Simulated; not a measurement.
# EuAl4 (I4/mmm): from the listed cell to zero pressure

Program: an electronic-structure code. Level of theory: DFT PBE+U (U_eff = 6 eV on Eu 4f), scalar-relativistic, plane waves, PAW. These are calculated values, not measurements.

### 1 The system as given

Symmetry: I4/mmm, No. 139, tetragonal system. The conventional cell has a = 4.336 Å, b = 4.336 Å, c = 11.192 Å, α = 90.00°, β = 90.00°, γ = 90.00°. Around Eu (site symmetry 4/mmm) lie 16 Al at 3.32 to 3.54 Å. Al (site symmetry -4m2) is surrounded by 4 Al at 2.65 Å. Al (site symmetry 4mm) has 5 Al at 2.56 to 2.65 Å as nearest neighbours.

Coordinates:

```cif
data_structure
_symmetry_space_group_name_H-M 'I4/mmm'
_symmetry_Int_Tables_number 139
_cell_length_a 4.3359
_cell_length_b 4.3359
_cell_length_c 11.1919
_cell_angle_alpha 90.000
_cell_angle_beta 90.000
_cell_angle_gamma 90.000
_cell_volume 210.41
loop_
_atom_site_label
_atom_site_type_symbol
_atom_site_symmetry_multiplicity
_atom_site_Wyckoff_symbol
_atom_site_fract_x
_atom_site_fract_y
_atom_site_fract_z
_atom_site_occupancy
Eu1 Eu 2 a 0.00000 0.00000 0.00000 1
Al1 Al 4 d 0.00000 0.50000 0.25000 1
Al2 Al 4 e 0.50000 0.50000 0.11422 1
```

The moments start at Eu 7.00 μB.

### 2 First run, at the start cell

input.yaml

```yaml
crystal:
  lattice:
    - [-2.16793605, 2.16793605, 5.59596076]
    - [2.16793605, -2.16793605, 5.59596076]
    - [2.16793605, 2.16793605, -5.59596076]
  atoms:
    - { symbol: Eu, position: [0.0, 0.0, 0.0], spin: 7.0 }
    - { symbol: Al, position: [0.75, 0.25, 0.5] }
    - { symbol: Al, position: [0.25, 0.75, 0.5] }
    - { symbol: Al, position: [0.61421814, 0.61421814, 0.0] }
    - { symbol: Al, position: [0.38578186, 0.38578186, 0.0] }
basis:
  ecutwfc: 420
  ecutrho_ratio: 4
kpoints:
  mp_grid: { grid: [5, 5, 5] }
hamiltonian:
  xc: pbe
  hubbard: { sites: [{ species: Eu, l: f, u_eff: 6.0 }] }
scf:
  occupations: { method: gaussian, width: 0.05 }
output:
  forces: true
  stress: true
  eigenvalues: true
  populations: true
  hubbard: { sites: [{ species: Eu, l: f }] }
magnetization:
  spin_polarized: true
```

Run with:

```console
> dft run input.yaml --threads 8 --pin off --max-ram 22528MiB --backend cpu --events-out ev --progress --plain --runs-dir out
```

What time and memory should one allow on 8 threads of Intel Xeon 6975P-C (Granite Rapids), shared host?

About 3 s, with a peak of 0.53 GiB.
